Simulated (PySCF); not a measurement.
**From one method to the next for InF**

Starting from one script, swap the method and compare what comes out for InF.

Program: PySCF 2.14.0. Level of theory: each script names its method and basis. These are calculated values, not measurements.

4 further runs of the same task are left out: 4 for a known fault of the program.

### 1 Where the work starts

InF: 2 atoms, charge 0, spin multiplicity 1.

Bond lengths: In1–F2 2.105 Å.

### 2 The base run

Input file input.py:

```python
from pyscf import gto, scf, mcscf

mol = gto.M(
    atom='In 0 0 0; F 0 0 2.105',
    basis='x2c-svpall',
    charge=0,
    spin=0,
    verbose=4,
)
mf = scf.ROHF(mol)
mf = mf.sfx2c1e()
mf.kernel()
mc = mcscf.CASCI(mf, 4, 2)
mc.kernel()
mc.analyze()
mf.dip_moment()
print('orbital energies (hartree):', mf.mo_energy[..., max(0, mol.nelec[1]-3):mol.nelec[0]+3].round(4))
```

On the command line:

```console
$ python input.py
```

The log of the run:

```text
PySCF version 2.14.0

[INPUT] verbose = 4
[INPUT] num. atoms = 2
[INPUT] num. electrons = 58
[INPUT] charge = 0
[INPUT] spin (= nelec alpha-beta = 2S) = 0
[INPUT] symmetry False subgroup None
[INPUT] Mole.unit = angstrom
[INPUT] Symbol           X                Y                Z      unit          X                Y                Z       unit  Magmom
[INPUT]  1 In     0.000000000000   0.000000000000   0.000000000000 AA    0.000000000000   0.000000000000   0.000000000000 Bohr   0.0
[INPUT]  2 F      0.000000000000   0.000000000000   2.105000000000 AA    0.000000000000   0.000000000000   3.977873492209 Bohr   0.0

nuclear repulsion = 110.863254164238
number of shells = 6
number of NR pGTOs = 129
number of NR cGTOs = 50
basis = x2c-svpall
ecp = {}

******** <class 'pyscf.x2c.sfx2c1e.sfX2C1eROHF'> ********
method = sfX2C1eROHF
initial guess = minao
damping factor = 0
level_shift factor = 0
DIIS = <class 'pyscf.scf.diis.CDIIS'>
diis_start_cycle = 1
diis_space = 8
diis_damp = 0
SCF conv_tol = 1e-09
SCF conv_tol_grad = None
SCF max_cycles = 50
direct_scf = True
direct_scf_tol = 1e-13
num. doubly occ = 29  num. singly occ = 0

******** <class 'pyscf.x2c.sfx2c1e.SpinFreeX2CHelper'> ********
approx = 1e
xuncontract = 1
Set gradient conv threshold to 3.16228e-05
init E= -5976.74595227224
  HOMO = -0.33540988158546  LUMO = 0.0105940869453797  gap/eV = 9.41525
cycle= 1 E= -5977.13228117351  delta_E= -0.386  |g|= 0.637  |ddm|= 0.659
  HOMO = -0.295134929750728  LUMO = 0.0226317060818014  gap/eV = 8.64687
cycle= 2 E= -5977.1746676186  delta_E= -0.0424  |g|= 0.526  |ddm|= 0.606
  HOMO = -0.359813019971073  LUMO = 0.0282922205590399  gap/eV = 10.56088
cycle= 3 E= -5977.22000617653  delta_E= -0.0453  |g|= 0.0258  |ddm|= 0.228
  HOMO = -0.358948586613751  LUMO = 0.0310511529635234  gap/eV = 10.61243
cycle= 4 E= -5977.22054835115  delta_E= -0.000542  |g|= 0.00703  |ddm|= 0.0575
  HOMO = -0.358202593340116  LUMO = 0.0308339365740994  gap/eV = 10.58622
cycle= 5 E= -5977.22059606697  delta_E= -4.77e-05  |g|= 0.00189  |ddm|= 0.0181
  HOMO = -0.358065134710506  LUMO = 0.0307390945311955  gap/eV = 10.57990
cycle= 6 E= -5977.22059989463  delta_E= -3.83e-06  |g|= 0.000465  |ddm|= 0.00461
  HOMO = -0.357992461722417  LUMO = 0.0307471645146448  gap/eV = 10.57814
cycle= 7 E= -5977.22060008002  delta_E= -1.85e-07  |g|= 7.76e-05  |ddm|= 0.000909
  HOMO = -0.357976687047676  LUMO = 0.0307574298182296  gap/eV = 10.57799
cycle= 8 E= -5977.22060008335  delta_E= -3.33e-09  |g|= 1.27e-05  |ddm|= 0.00012
  HOMO = -0.357978336151406  LUMO = 0.030756656090126  gap/eV = 10.57802
cycle= 9 E= -5977.22060008344  delta_E= -9.19e-11  |g|= 1.81e-06  |ddm|= 2.56e-05
  HOMO = -0.357978101117264  LUMO = 0.0307566381901743  gap/eV = 10.57801
Extra cycle  E= -5977.22060008345  delta_E= -1.18e-11  |g|= 6.12e-07  |ddm|= 2.25e-06
converged SCF energy = -5977.22060008345

******** <class 'pyscf.mcscf.casci.CASCI'> ********
CAS (1e+1e, 4o), ncore = 28, nvir = 18
natorb = False
canonicalization = True
sorting_mo_energy = False
******** <class 'pyscf.fci.direct_spin1.FCISolver'> ********
max. cycles = 200
conv_tol = 1e-08
davidson only = False
linear dependence = 1e-12
level shift = 0.001
max iter space = 12
nroots = 1
pspace_size = 400
spin = None
Density matrix diagonal elements [1.95248349 0.01961268 0.01961268 0.00829115]
CASCI converged
CASCI E = -5977.23218078867  E(CI) = -1.05165878987918  S^2 = 0.0000000
Natural occ [1.95254416 0.01961268 0.01961268 0.00823047]
Natural orbital (expansion on meta-Lowdin AOs) in CAS space
               #1        #2        #3        #4
0 In 1s          0.00002  -0.00000   0.00000   0.00002
0 In 2s         -0.00003  -0.00000  -0.00000  -0.00003
0 In 3s          0.00001  -0.00000   0.00000   0.00001
0 In 4s          0.00120   0.00000  -0.00000   0.00032
0 In 5s          0.85786   0.00000   0.00000   0.21426
0 In 6s          0.04053  -0.00000  -0.00000  -0.02097
0 In 2px         0.00000  -0.00000   0.00000  -0.00000
0 In 2py         0.00000   0.00000   0.00000  -0.00000
0 In 2pz        -0.00006  -0.00000   0.00000  -0.00004
0 In 3px        -0.00000   0.00001  -0.00002   0.00000
0 In 3py         0.00000  -0.00002  -0.00001  -0.00000
0 In 3pz         0.00048  -0.00000   0.00000   0.00033
0 In 4px         0.00000   0.00010  -0.00026  -0.00000
0 In 4py        -0.00000  -0.00026  -0.00010  -0.00000
0 In 4pz        -0.00114  -0.00000  -0.00000  -0.00070
0 In 5px        -0.00000  -0.35758   0.90945  -0.00000
0 In 5py         0.00000   0.90945   0.35758  -0.00000
0 In 5pz        -0.33176   0.00000   0.00000   0.87889
0 In 6px         0.00000  -0.04887   0.12429  -0.00000
0 In 6py        -0.00000   0.12429   0.04887  -0.00000
0 In 6pz         0.03722   0.00000   0.00000   0.22193
0 In 3dxy       -0.00000   0.00000   0.00000   0.00000
0 In 3dyz       -0.00000   0.00010   0.00004   0.00000
0 In 3dz^2      -0.00001  -0.00000   0.00000   0.00031
0 In 3dxz       -0.00000  -0.00004   0.00010   0.00000
0 In 3dx2-y2    -0.00000   0.00000   0.00000   0.00000
0 In 4dxy       -0.00000  -0.00000   0.00000   0.00000
0 In 4dyz        0.00000   0.00545   0.00214  -0.00000
0 In 4dz^2       0.02646  -0.00000   0.00000   0.02123
0 In 4dxz       -0.00000  -0.00214   0.00545   0.00000
0 In 4dx2-y2     0.00000   0.00000  -0.00000  -0.00000
0 In 5dxy        0.00000   0.00000  -0.00000   0.00000
0 In 5dyz        0.00000  -0.05268  -0.02071   0.00000
0 In 5dz^2      -0.03570  -0.00000  -0.00000  -0.15880
0 In 5dxz        0.00000   0.02071  -0.05268  -0.00000
0 In 5dx2-y2    -0.00000   0.00000   0.00000  -0.00000
1 F 1s          -0.00031  -0.00000  -0.00000  -0.00120
1 F 2s          -0.03158  -0.00000  -0.00000  -0.19952
1 F 3s          -0.01307  -0.00000  -0.00000  -0.11987
1 F 2px         -0.00000   0.05534  -0.14074   0.00000
1 F 2py         -0.00000  -0.14074  -0.05534   0.00000
1 F 2pz          0.38278   0.00000   0.00000   0.21938
1 F 3px          0.00000   0.01215  -0.03089   0.00000
1 F 3py         -0.00000  -0.03089  -0.01215   0.00000
1 F 3pz          0.03577  -0.00000   0.00000   0.06217
1 F 3dxy        -0.00000  -0.00000   0.00000   0.00000
1 F 3dyz         0.00000   0.00058   0.00023  -0.00000
1 F 3dz^2       -0.00590   0.00000   0.00000  -0.01090
1 F 3dxz         0.00000  -0.00023   0.00058  -0.00000
1 F 3dx2-y2      0.00000   0.00000   0.00000  -0.00000
<mo_coeff-mcscf|mo_coeff-hf>  1      1        1.00000000
<mo_coeff-mcscf|mo_coeff-hf>  2      2        1.00000000
<mo_coeff-mcscf|mo_coeff-hf>  3      3        0.99607041
<mo_coeff-mcscf|mo_coeff-hf>  4      4        0.99607041
<mo_coeff-mcscf|mo_coeff-hf>  5      5        1.00000000
<mo_coeff-mcscf|mo_coeff-hf>  6      6        0.99999999
<mo_coeff-mcscf|mo_coeff-hf>  7      7        1.00000000
<mo_coeff-mcscf|mo_coeff-hf>  8      8        0.99997749
<mo_coeff-mcscf|mo_coeff-hf>  9      9        0.99997749
<mo_coeff-mcscf|mo_coeff-hf>  10     10       0.99999999
<mo_coeff-mcscf|mo_coeff-hf>  11     11       0.99999525
<mo_coeff-mcscf|mo_coeff-hf>  12     12       0.99999525
<mo_coeff-mcscf|mo_coeff-hf>  13     13       0.99999966
<mo_coeff-mcscf|mo_coeff-hf>  14     14       0.99999966
<mo_coeff-mcscf|mo_coeff-hf>  15     15       1.00000000
<mo_coeff-mcscf|mo_coeff-hf>  16     16       0.99999966
<mo_coeff-mcscf|mo_coeff-hf>  17     17       0.99998785
<mo_coeff-mcscf|mo_coeff-hf>  18     18       0.99998785
<mo_coeff-mcscf|mo_coeff-hf>  19     19       0.99999951
<mo_coeff-mcscf|mo_coeff-hf>  20     20       0.99999977
<mo_coeff-mcscf|mo_coeff-hf>  21     21       0.99999061
<mo_coeff-mcscf|mo_coeff-hf>  22     22       0.99999061
<mo_coeff-mcscf|mo_coeff-hf>  23     23       0.99999978
<mo_coeff-mcscf|mo_coeff-hf>  24     24       0.99999978
<mo_coeff-mcscf|mo_coeff-hf>  25     25       0.99999929
<mo_coeff-mcscf|mo_coeff-hf>  26     26       0.99999963
<mo_coeff-mcscf|mo_coeff-hf>  27     27       0.99999970
<mo_coeff-mcscf|mo_coeff-hf>  28     28       0.99999970
<mo_coeff-mcscf|mo_coeff-hf>  29     29       1.00000000
<mo_coeff-mcscf|mo_coeff-hf>  30     30       1.00000000
<mo_coeff-mcscf|mo_coeff-hf>  31     31       1.00000000
<mo_coeff-mcscf|mo_coeff-hf>  32     32       1.00000000
<mo_coeff-mcscf|mo_coeff-hf>  33     33       0.99999470
<mo_coeff-mcscf|mo_coeff-hf>  34     34       0.99999828
<mo_coeff-mcscf|mo_coeff-hf>  35     35       0.99999828
<mo_coeff-mcscf|mo_coeff-hf>  36     36       0.99995846
<mo_coeff-mcscf|mo_coeff-hf>  37     37       0.99995846
<mo_coeff-mcscf|mo_coeff-hf>  38     38       0.99995988
<mo_coeff-mcscf|mo_coeff-hf>  39     39       0.99995988
<mo_coeff-mcscf|mo_coeff-hf>  40     40       0.99999546
<mo_coeff-mcscf|mo_coeff-hf>  41     41       0.99999892
<mo_coeff-mcscf|mo_coeff-hf>  42     42       0.99999998
<mo_coeff-mcscf|mo_coeff-hf>  43     43       0.99999998
<mo_coeff-mcscf|mo_coeff-hf>  44     44       0.99999998
<mo_coeff-mcscf|mo_coeff-hf>  45     45       0.99999998
<mo_coeff-mcscf|mo_coeff-hf>  46     46       1.00000000
<mo_coeff-mcscf|mo_coeff-hf>  47     47       1.00000000
<mo_coeff-mcscf|mo_coeff-hf>  48     48       0.99999999
<mo_coeff-mcscf|mo_coeff-hf>  49     49       0.99999999
<mo_coeff-mcscf|mo_coeff-hf>  50     50       1.00000000
** Largest CI components **
  [alpha occ-orbitals] [beta occ-orbitals]            CI coefficient
  [0]                  [0]                             0.988031980108
 ** Mulliken pop on meta-lowdin orthogonal AOs  **
 ** Mulliken pop  **
pop of  0 In 1s           2.00000
pop of  0 In 2s           2.00000
pop of  0 In 3s           2.00000
pop of  0 In 4s           2.00000
pop of  0 In 5s           1.85347
pop of  0 In 6s           0.00732
pop of  0 In 2px          2.00000
pop of  0 In 2py          2.00000
pop of  0 In 2pz          2.00000
pop of  0 In 3px          2.00000
pop of  0 In 3py          2.00000
pop of  0 In 3pz          1.99999
pop of  0 In 4px          2.00000
pop of  0 In 4py          2.00000
pop of  0 In 4pz          1.99998
pop of  0 In 5px          0.06789
pop of  0 In 5py          0.06789
pop of  0 In 5pz          0.32704
pop of  0 In 6px          0.00036
pop of  0 In 6py          0.00036
pop of  0 In 6pz          0.00812
pop of  0 In 3dxy         2.00000
pop of  0 In 3dyz         2.00000
pop of  0 In 3dz^2        2.00000
pop of  0 In 3dxz         2.00000
pop of  0 In 3dx2-y2      2.00000
pop of  0 In 4dxy         1.99998
pop of  0 In 4dyz         1.99984
pop of  0 In 4dz^2        1.99824
pop of  0 In 4dxz         1.99984
pop of  0 In 4dx2-y2      1.99998
pop of  0 In 5dxy         0.00002
pop of  0 In 5dyz         0.00621
pop of  0 In 5dz^2        0.00354
pop of  0 In 5dxz         0.00621
pop of  0 In 5dx2-y2      0.00002
pop of  1 F 1s            1.99999
pop of  1 F 2s            1.90386
pop of  1 F 3s            0.00230
pop of  1 F 2px           1.94254
pop of  1 F 2py           1.94254
pop of  1 F 2pz           1.85178
pop of  1 F 3px           0.00253
pop of  1 F 3py           0.00253
pop of  1 F 3pz           0.00463
pop of  1 F 3dxy          0.00000
pop of  1 F 3dyz          0.00025
pop of  1 F 3dz^2         0.00051
pop of  1 F 3dxz          0.00025
pop of  1 F 3dx2-y2       0.00000
 ** Mulliken atomic charges  **
charge of    0In =      0.65371
charge of    1F =     -0.65371
Mulliken spin population analysis on meta-Lowdin AOs:
 ** Mulliken pop on meta-lowdin orthogonal AOs  **
 ** Mulliken pop  **
pop of  0 In 1s          -0.00000
pop of  0 In 2s          -0.00000
pop of  0 In 3s           0.00000
pop of  0 In 4s           0.00000
pop of  0 In 5s           0.00000
pop of  0 In 6s          -0.00000
pop of  0 In 2px          0.00000
pop of  0 In 2py         -0.00000
pop of  0 In 2pz         -0.00000
pop of  0 In 3px         -0.00000
pop of  0 In 3py          0.00000
pop of  0 In 3pz          0.00000
pop of  0 In 4px         -0.00000
pop of  0 In 4py          0.00000
pop of  0 In 4pz          0.00000
pop of  0 In 5px          0.00000
pop of  0 In 5py          0.00000
pop of  0 In 5pz         -0.00000
pop of  0 In 6px         -0.00000
pop of  0 In 6py         -0.00000
pop of  0 In 6pz          0.00000
pop of  0 In 3dxy        -0.00000
pop of  0 In 3dyz         0.00000
pop of  0 In 3dz^2       -0.00000
pop of  0 In 3dxz         0.00000
pop of  0 In 3dx2-y2      0.00000
pop of  0 In 4dxy        -0.00000
pop of  0 In 4dyz        -0.00000
pop of  0 In 4dz^2       -0.00000
pop of  0 In 4dxz        -0.00000
pop of  0 In 4dx2-y2      0.00000
pop of  0 In 5dxy         0.00000
pop of  0 In 5dyz        -0.00000
pop of  0 In 5dz^2        0.00000
pop of  0 In 5dxz        -0.00000
pop of  0 In 5dx2-y2     -0.00000
pop of  1 F 1s            0.00000
pop of  1 F 2s           -0.00000
pop of  1 F 3s           -0.00000
pop of  1 F 2px           0.00000
pop of  1 F 2py           0.00000
pop of  1 F 2pz          -0.00000
pop of  1 F 3px           0.00000
pop of  1 F 3py           0.00000
pop of  1 F 3pz           0.00000
pop of  1 F 3dxy         -0.00000
pop of  1 F 3dyz         -0.00000
pop of  1 F 3dz^2         0.00000
pop of  1 F 3dxz          0.00000
pop of  1 F 3dx2-y2       0.00000
 ** Mulliken atomic charges  **
charge of    0In =     49.00000
charge of    1F =      9.00000
spop of 0 In 1s        -0.00000
spop of 0 In 2s        -0.00000
spop of 0 In 3s         0.00000
spop of 0 In 4s         0.00000
spop of 0 In 5s         0.00000
spop of 0 In 6s        -0.00000
spop of 0 In 2px        0.00000
spop of 0 In 2py       -0.00000
spop of 0 In 2pz       -0.00000
spop of 0 In 3px       -0.00000
spop of 0 In 3py        0.00000
spop of 0 In 3pz        0.00000
spop of 0 In 4px       -0.00000
spop of 0 In 4py        0.00000
spop of 0 In 4pz        0.00000
spop of 0 In 5px        0.00000
spop of 0 In 5py        0.00000
spop of 0 In 5pz       -0.00000
spop of 0 In 6px       -0.00000
spop of 0 In 6py       -0.00000
spop of 0 In 6pz        0.00000
spop of 0 In 3dxy      -0.00000
spop of 0 In 3dyz       0.00000
spop of 0 In 3dz^2     -0.00000
spop of 0 In 3dxz       0.00000
spop of 0 In 3dx2-y2    0.00000
spop of 0 In 4dxy      -0.00000
spop of 0 In 4dyz      -0.00000
spop of 0 In 4dz^2     -0.00000
spop of 0 In 4dxz      -0.00000
spop of 0 In 4dx2-y2    0.00000
spop of 0 In 5dxy       0.00000
spop of 0 In 5dyz      -0.00000
spop of 0 In 5dz^2      0.00000
spop of 0 In 5dxz      -0.00000
spop of 0 In 5dx2-y2   -0.00000
spop of 1 F 1s          0.00000
spop of 1 F 2s         -0.00000
spop of 1 F 3s         -0.00000
spop of 1 F 2px         0.00000
spop of 1 F 2py         0.00000
spop of 1 F 2pz        -0.00000
spop of 1 F 3px         0.00000
spop of 1 F 3py         0.00000
spop of 1 F 3pz         0.00000
spop of 1 F 3dxy       -0.00000
spop of 1 F 3dyz       -0.00000
spop of 1 F 3dz^2       0.00000
spop of 1 F 3dxz        0.00000
spop of 1 F 3dx2-y2     0.00000
Mulliken atomic spins:
spin of  0In =      0.00000
spin of  1F =      0.00000
Dipole moment(X, Y, Z, Debye): -0.00000,  0.00000, -3.89297
orbital energies (hartree): [-0.5027 -0.5027 -0.358   0.0308  0.0308  0.1154]
```

Run time: 1.4 s. Hardware: 1 thread, shared host.

It gives: E(SCF) = -5977.220600 Eh, 9 cycles, E(CAS) − E(SCF) = -0.01158 Eh, μ = 3.89 D (of the SCF density).

The bond length is a typed value, not an optimised one.

Natural occupations of the active orbitals: 1.95, 0.02, 0.02, 0.01. All lie within 0.1 of a whole number.

(Part 1 of 2 ends here.)
